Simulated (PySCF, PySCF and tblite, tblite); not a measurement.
# C₄H₆F₃NO₂: a path driven as rotation about a bond, and NMR exchange, part 2 of 3

PySCF and tblite. Atoms count from 0. Earlier steps stand in the parts before.

## (8) Shieldings: B3LYP/pcSseg-1

The job: settings as JSON, then the geometry in Å.

```
{"job": {"kind": "nmr", "xc": "B3LYP", "basis": "pcSseg-1", "pop": false}, "charge": 0, "multiplicity": 1}
C     -0.238155     3.209299    -0.382336
O     -0.579222     1.847120    -0.561549
N     -0.119323     0.906804     0.396289
C     -0.437603     1.226684     1.775142
C      1.267815     0.765023     0.111098
O      2.120623     1.581584     0.285406
C      1.551132    -0.603259    -0.569169
F      0.851617    -0.758885    -1.693152
F      2.842208    -0.750993    -0.869944
F      1.215578    -1.603682     0.258486
H     -0.636123     3.691031    -1.272842
H     -0.709622     3.634286     0.507813
H      0.845187     3.363619    -0.342446
H     -0.226740     0.333832     2.360239
H     -1.502900     1.440893     1.823888
H      0.140100     2.068191     2.172765
```

Standard output:

```text
coarse grid: 14560 points
cycle   1  E = -660.2060404978  dE =  1.704e+00  |g| = 1.334e+00  |ddm| = 3.567e+00
cycle   2  E = -659.1794684088  dE =  1.027e+00  |g| = 2.775e+00  |ddm| = 2.518e+00
cycle   3  E = -660.4957077328  dE = -1.316e+00  |g| = 3.355e-01  |ddm| = 1.942e+00
cycle   4  E = -660.5107466018  dE = -1.504e-02  |g| = 1.957e-01  |ddm| = 3.576e-01
cycle   5  E = -660.5170901807  dE = -6.344e-03  |g| = 3.694e-02  |ddm| = 1.299e-01
cycle   6  E = -660.5173160382  dE = -2.259e-04  |g| = 1.629e-02  |ddm| = 3.338e-02
cycle   7  E = -660.5173616162  dE = -4.558e-05  |g| = 3.259e-03  |ddm| = 1.073e-02
cycle   8  E = -660.5173633674  dE = -1.751e-06  |g| = 9.653e-04  |ddm| = 2.406e-03
final grid: 145288 points
cycle   9  E = -660.6257120378  dE = -4.126e-05  |g| = 9.159e-03  |ddm| = 2.162e-02
cycle  10  E = -660.6256857392  dE =  2.630e-05  |g| = 1.530e-02  |ddm| = 1.399e-02
cycle  11  E = -660.6257263315  dE = -4.059e-05  |g| = 2.859e-03  |ddm| = 9.548e-03
cycle  12  E = -660.6257278304  dE = -1.499e-06  |g| = 3.435e-04  |ddm| = 1.852e-03
cycle  13  E = -660.6257278444  dE = -1.402e-08  |g| = 1.948e-04  |ddm| = 3.681e-04
cycle  14  E = -660.6257278513  dE = -6.950e-09  |g| = 4.757e-05  |ddm| = 1.646e-04
cycle  15  E = -660.6257278517  dE = -3.549e-10  |g| = 1.642e-05  |ddm| = 3.678e-05
converged SCF energy = -660.6257278517

GIAO shielding tensors (ppm)
atom      isotropic    diamagn.    paramagn.     s11        s22        s33       span
  0 C      126.842     243.550    -116.708     92.755    109.212    178.558     85.803
  1 O      181.816     397.575    -215.759     67.654    141.171    336.622    268.968
  2 N      102.037     322.690    -220.653     14.096     82.241    209.773    195.676
  3 C      146.007     246.247    -100.241    123.344    136.528    178.148     54.803
  4 C       -1.090     254.059    -255.149    -98.484     26.978     68.236    166.720
  5 O     -263.642     398.669    -662.311   -720.967   -411.393    341.434   1062.401
  6 C       54.990     239.543    -184.552     40.457     53.886     70.628     30.171
  7 F      252.683     475.763    -223.081    174.796    239.207    344.045    169.249
  8 F      265.864     467.260    -201.396    182.792    269.643    345.157    162.366
  9 F      259.057     476.251    -217.194    172.863    248.871    355.437    182.574
 10 H       28.260      28.043       0.217     24.372     25.829     34.580     10.208
 11 H       28.076      28.806      -0.731     24.266     26.330     33.631      9.365
 12 H       27.991      29.412      -1.421     23.836     27.696     32.442      8.606
 13 H       29.029      30.443      -1.414     24.540     27.840     34.708     10.167
 14 H       28.958      30.509      -1.551     25.751     26.293     34.831      9.080
 15 H       28.689      29.945      -1.256     24.591     27.574     33.903      9.312
```

It took 33 s on 1 thread of Arm Neoverse V2, shared host; peak memory 0.9 GiB.

In short: HOMO -7.32 eV, LUMO -2.37 eV; dipole 3.27 D.

The fields below are evaluated on a grid from the run's orbitals.

Frontier orbitals at B3LYP/pcSseg-1, with the share of their density that lies nearest to each atom:

```csv
orbital,energy (eV),lies on
HOMO,-7.32,N2 51 %; O1 16 %; O5 12 %
LUMO,-2.37,C4 43 %; O5 31 %; O1 7 %
```

ELF in a plane through or near 6 of the atoms.

Values, 10 rows by 14 columns:
```
0.00 0.00 0.00 0.00 0.00 0.00 0.00 0.00 0.00 0.00 0.00 0.00 0.00 0.00
0.00 0.00 0.00 0.00 0.00 0.00 0.01 0.04 0.00 0.00 0.00 0.00 0.00 0.00
0.00 0.00 0.00 0.00 0.03 0.20 0.52 1.00 0.83 0.00 0.00 0.00 0.00 0.00
0.00 0.00 0.00 0.00 0.20 0.82 0.27 0.90 0.08 0.13 0.40 0.17 0.00 0.00
0.00 0.00 0.01 0.38 0.07 0.08 0.75 0.53 0.20 0.27 0.69 0.79 0.08 0.00
0.00 0.00 0.25 1.00 0.99 0.39 0.29 0.67 0.60 0.45 0.36 0.09 0.01 0.00
0.00 0.00 0.01 0.22 0.60 0.27 0.20 0.05 0.14 0.16 0.24 0.52 0.14 0.00
0.00 0.00 0.00 0.72 0.94 0.33 0.01 0.00 0.00 0.00 0.01 0.05 0.00 0.00
0.00 0.00 0.00 0.00 0.04 0.01 0.00 0.00 0.00 0.00 0.00 0.00 0.00 0.00
0.00 0.00 0.00 0.00 0.00 0.00 0.00 0.00 0.00 0.00 0.00 0.00 0.00 0.00
```
The map spans 11.5 Å across and 10.0 Å up, centred on the molecule. Atoms in the plane (x, y in Å): C0 (-1.8, -1.1), C3 (-0.7, 1.6), C6 (2.3, -0.4), F9 (2.8, 0.8), H11 (-2.6, -0.3), H13 (0.1, 2.4).

log10 of the density (e/Å³) in the same plane.

Ten even steps from '0' (-4.0) to '9' (1.6):
```
0000000000000000000000000000
0000000000000110000000000000
0000000001112222100000000000
0000000012334443210000000000
0000000123445555321000000000
0000001235666775432333210000
0000002245678765434555431000
0000012345677765445777643000
0000134444567776556788653100
0001245555556777666777643100
0001346776666677778976543100
0001345677776666667776653200
0001235678765555555666653100
0001234566654433334455442000
0000134555543322223333321000
0000023344332100000111000000
0000011222221000000000000000
0000000000000000000000000000
0000000000000000000000000000
0000000000000000000000000000
```
The map spans 11.5 Å across and 10.0 Å up, centred on the molecule. Atoms in the plane (x, y in Å): C0 (-1.8, -1.1), C3 (-0.7, 1.6), C6 (2.3, -0.4), F9 (2.8, 0.8), H11 (-2.6, -0.3), H13 (0.1, 2.4).

On the surface of density 0.002 e/bohr³ the electrostatic potential runs from -1.26 V near O1 to 1.37 V near C4.

## (9) Shieldings, end: B3LYP/pcSseg-1

The job: settings as JSON, then the geometry in Å.

```
{"job": {"kind": "nmr", "xc": "B3LYP", "basis": "pcSseg-1", "pop": false}, "charge": 0, "multiplicity": 1}
C     -1.534577    -0.521264     1.751828
O     -0.896007     0.654576     1.277011
N     -0.109405     0.453432     0.143963
C     -0.654902     1.022452    -1.067983
C      1.037589    -0.223705     0.298440
O      1.441095    -0.705620     1.327993
C      1.858087    -0.398452    -1.014672
F      1.136637    -0.974124    -1.994429
F      2.302614     0.771039    -1.504357
F      2.917504    -1.167761    -0.804905
H     -2.143603    -0.176315     2.583675
H     -2.172081    -0.965217     0.981892
H     -0.805029    -1.251659     2.106273
H      0.103801     1.575100    -1.618078
H     -1.438088     1.715053    -0.765684
H     -1.083082     0.250376    -1.711236
```

Standard output:

```text
coarse grid: 14560 points
cycle   1  E = -660.2037887177  dE =  1.805e+00  |g| = 1.394e+00  |ddm| = 3.553e+00
cycle   2  E = -658.6462832160  dE =  1.558e+00  |g| = 3.201e+00  |ddm| = 3.353e+00
cycle   3  E = -660.5139471242  dE = -1.868e+00  |g| = 4.237e-01  |ddm| = 2.777e+00
cycle   4  E = -660.5375736990  dE = -2.363e-02  |g| = 2.359e-01  |ddm| = 4.533e-01
cycle   5  E = -660.5468208556  dE = -9.247e-03  |g| = 4.728e-02  |ddm| = 1.748e-01
cycle   6  E = -660.5472416735  dE = -4.208e-04  |g| = 1.726e-02  |ddm| = 4.132e-02
cycle   7  E = -660.5472976071  dE = -5.593e-05  |g| = 4.384e-03  |ddm| = 1.157e-02
cycle   8  E = -660.5473009486  dE = -3.341e-06  |g| = 1.233e-03  |ddm| = 3.702e-03
final grid: 145288 points
cycle   9  E = -660.6535225424  dE = -3.889e-05  |g| = 9.785e-03  |ddm| = 2.227e-02
cycle  10  E = -660.6534750951  dE =  4.745e-05  |g| = 1.872e-02  |ddm| = 1.798e-02
cycle  11  E = -660.6535387195  dE = -6.362e-05  |g| = 3.393e-03  |ddm| = 1.365e-02
cycle  12  E = -660.6535408625  dE = -2.143e-06  |g| = 3.479e-04  |ddm| = 2.385e-03
cycle  13  E = -660.6535408763  dE = -1.382e-08  |g| = 1.749e-04  |ddm| = 3.142e-04
cycle  14  E = -660.6535408819  dE = -5.617e-09  |g| = 3.773e-05  |ddm| = 1.509e-04
cycle  15  E = -660.6535408821  dE = -2.403e-10  |g| = 1.347e-05  |ddm| = 3.464e-05
converged SCF energy = -660.6535408821

GIAO shielding tensors (ppm)
atom      isotropic    diamagn.    paramagn.     s11        s22        s33       span
  0 C      120.079     245.555    -125.476     83.139     99.037    178.062     94.923
  1 O      160.134     393.305    -233.171     10.422    117.510    352.468    342.046
  2 N       59.022     329.658    -270.635    -64.335     81.692    159.710    224.045
  3 C      142.746     245.723    -102.977    112.971    133.796    181.472     68.501
  4 C       24.203     248.308    -224.105    -74.611     69.378     77.841    152.453
  5 O      -76.911     400.048    -476.959   -391.396   -193.471    354.134    745.530
  6 C       53.925     246.669    -192.744     40.407     47.701     73.668     33.261
  7 F      253.143     476.934    -223.791    167.555    249.813    342.060    174.505
  8 F      254.384     473.922    -219.538    170.779    245.459    346.913    176.134
  9 F      258.875     467.340    -208.465    181.777    262.001    332.847    151.070
 10 H       28.112      28.625      -0.513     24.649     25.289     34.398      9.748
 11 H       28.232      30.694      -2.462     24.638     26.558     33.500      8.862
 12 H       26.955      30.356      -3.402     22.229     26.903     31.731      9.502
 13 H       27.877      29.835      -1.958     23.210     28.597     31.824      8.613
 14 H       28.572      29.700      -1.128     24.428     27.652     33.634      9.206
 15 H       27.985      30.538      -2.553     24.698     26.153     33.102      8.404
```

It took 27 s on 1 thread of Arm Neoverse V2, shared host; peak memory 0.89 GiB.

This run: HOMO -7.44 eV, LUMO -0.71 eV; dipole 4.04 D.

## (10) Single-point energy, saddle of leg 1: B3LYP/pcSseg-1

The job: settings as JSON, then the geometry in Å.

```
{"job": {"kind": "sp", "xc": "B3LYP", "basis": "pcSseg-1", "pop": false}, "charge": 0, "multiplicity": 1}
C     -1.210433    -0.914511     1.181856
O     -0.738569     0.411230     1.381403
N     -0.088235     1.060996     0.324126
C     -0.871580     1.281381    -0.876397
C      1.258572     0.671177     0.157773
O      2.176875     1.339267     0.505403
C      1.594096    -0.726689    -0.512604
F      0.578900    -1.280252    -1.193355
F      2.606222    -0.588544    -1.370548
F      1.966004    -1.616478     0.417718
H     -1.845684    -1.089329     2.047785
H     -1.807944    -1.007905     0.272627
H     -0.405004    -1.652949     1.179193
H     -0.320263     1.986022    -1.495664
H     -1.803963     1.746172    -0.560382
H     -1.088995     0.380410    -1.458935
```

Standard output:

```text
coarse grid: 14560 points
cycle   1  E = -660.1866477152  dE =  1.715e+00  |g| = 1.349e+00  |ddm| = 3.544e+00
cycle   2  E = -659.0563307646  dE =  1.130e+00  |g| = 2.871e+00  |ddm| = 2.616e+00
cycle   3  E = -660.4881666812  dE = -1.432e+00  |g| = 3.312e-01  |ddm| = 2.034e+00
cycle   4  E = -660.5013315276  dE = -1.316e-02  |g| = 2.062e-01  |ddm| = 3.389e-01
cycle   5  E = -660.5083865238  dE = -7.055e-03  |g| = 3.216e-02  |ddm| = 1.363e-01
cycle   6  E = -660.5085665556  dE = -1.800e-04  |g| = 1.359e-02  |ddm| = 2.632e-02
cycle   7  E = -660.5085978525  dE = -3.130e-05  |g| = 3.791e-03  |ddm| = 8.850e-03
cycle   8  E = -660.5086002048  dE = -2.352e-06  |g| = 1.103e-03  |ddm| = 2.730e-03
final grid: 145288 points
cycle   9  E = -660.6153984933  dE = -4.319e-05  |g| = 9.208e-03  |ddm| = 2.350e-02
cycle  10  E = -660.6153691977  dE =  2.930e-05  |g| = 1.583e-02  |ddm| = 1.441e-02
cycle  11  E = -660.6154128434  dE = -4.365e-05  |g| = 2.948e-03  |ddm| = 1.003e-02
cycle  12  E = -660.6154144657  dE = -1.622e-06  |g| = 3.218e-04  |ddm| = 1.894e-03
cycle  13  E = -660.6154144775  dE = -1.182e-08  |g| = 1.726e-04  |ddm| = 3.282e-04
cycle  14  E = -660.6154144830  dE = -5.484e-09  |g| = 3.574e-05  |ddm| = 1.510e-04
cycle  15  E = -660.6154144832  dE = -1.908e-10  |g| = 1.553e-05  |ddm| = 3.257e-05
converged SCF energy = -660.6154144832
```

It took 14 s on 1 thread of Arm Neoverse V2, shared host; peak memory 0.71 GiB.

Key values: HOMO -7.03 eV, LUMO -2.39 eV; dipole 3.52 D.

## (11) Kinetics and line shapes

The job: settings as JSON, then the geometry in Å.

```
{"job": {"smiles": "CON(C)C(=O)C(F)(F)F", "charge": 0, "mult": 1, "motion": "rotation", "what": "amide", "atoms": [4, 2], "drives": [{"terms": [["t", [5, 4, 2, 1], 0.25], ["t", [5, 4, 2, 3], 0.25], ["t", [6, 4, 2, 1], 0.25], ["t", [6, 4, 2, 3], 0.25]], "by": 180, "n": 12}], "flip": [4, 2], "study": "path", "level": {"kind": "nmr", "xc": "B3LYP", "basis": "pcSseg-1"}, "fields": [300, 400, 700], "first": 1, "seed": 790, "kind": "path"}, "charge": 0, "multiplicity": 1}
C     -1.455668    -1.155876     0.711271
O     -0.454043    -0.192516     1.010797
N     -0.071153     0.573341    -0.082222
C     -0.956388     1.641603    -0.484391
C      1.155134     0.437134    -0.607947
O      1.600692     1.113799    -1.502161
C      1.994022    -0.704370     0.031199
F      1.393058    -1.901308    -0.091334
F      3.178495    -0.804183    -0.565991
F      2.221129    -0.509468     1.335180
H     -1.561105    -1.725290     1.631198
H     -2.405915    -0.676721     0.462764
H     -1.144401    -1.819644    -0.097971
H     -0.394043     2.301286    -1.141255
H     -1.287385     2.185828     0.399895
H     -1.820029     1.245330    -1.020440
```

Standard output:

```text
stationary points (kcal/mol above the start)
  n  kind          group   xTB      DFT    lowest mode
  0  minimum      C1       0.00     0.00      57.5
  1  saddle       C1      26.76    26.67    -127.2
  2  saddle       C1      22.55    20.64     -86.7
  3  minimum      C1       2.38     3.28      52.0

GFN2-xTB energies: T/K, barrier G, reaction G (kcal/mol), k forward, k back (1/s)
 150.00    22.04     2.37   2.38e-20   6.67e-17
 200.00    22.12     2.37   2.81e-12   1.09e-09
 250.00    22.21     2.38   2.01e-07    2.4e-05
 298.15    22.30     2.39   0.000279     0.0157
 350.00    22.41     2.41     0.0739       2.35
 400.00    22.53     2.43       4.12       87.3
 500.00    22.77     2.48   1.18e+03   1.42e+04

B3LYP/pcSseg-1 + D3(BJ) energies: T/K, barrier G, reaction G (kcal/mol), k forward, k back (1/s)
 150.00    20.14     3.27   1.43e-17   8.27e-13
 200.00    20.21     3.27   3.42e-10   1.28e-06
 250.00    20.30     3.28   9.34e-06    0.00687
 298.15    20.40     3.29    0.00697        1.8
 350.00    20.51     3.31       1.14        133
 400.00    20.62     3.33       45.2   2.98e+03
 500.00    20.86     3.38   7.95e+03   2.38e+05
```

Barriers by level (kcal/mol; entropies in cal/(mol K)). Zero-point and thermal terms come from xTB in every row. ΔG‡ leaves symmetry out; the rate counts one path and all 2 saddles; effective ΔG‡, where given, is the barrier that would give that rate by Eyring's equation alone:

```csv
level,ΔE‡,with zero-point,ΔH‡,ΔS‡,ΔG‡ (298 K),ΔE of reaction,k at 298 K (1/s),effective ΔG‡
GFN2-xTB,22.55,21.92,21.45,-2.9,22.30,2.37,0.00028,22.30
B3LYP/pcSseg-1 + D3(BJ),20.64,20.01,19.54,-2.9,20.40,3.28,0.007,20.40
```

Sites that the driver pairs across this motion, and where their lines would merge (no couplings; faster rotations or exchange between molecules can average them sooner):

```csv
nucleus,sites: shielding (ppm),proton frequency (MHz),spread (Hz),coalescence (K),lines at 298 K
17O,O1: 185.9; O1 (end): 160.1,700,2447,not given,–
17O,O5: -61.6; O5 (end): -76.9,700,1450,not given,–
13C,C3: 150.6; C3 (end): 142.7,700,1385,not given,–
15N,N2: 52.0; N2 (end): 59.0,700,502,not given,–
19F,"F7, F8, F9: 254.7; F7, F8, F9 (end): 255.5",700,479,not given,–
13C,C4: 22.2; C4 (end): 24.2,700,361,not given,–
13C,C0: 118.2; C0 (end): 120.1,700,337,not given,–
1H,"H13, H14, H15: 28.37; H13, H14, H15 (end): 28.14",700,160,not given,–
```

A dash: the driver gave no coalescence for this row (it judged the minor form too scarce).

Rows that set an atom against itself at the end compare its shielding in the two forms.

Lines of quadrupolar nuclei are broad, so their coalescence could hardly be seen.

(Part 2 of 3 ends here.)
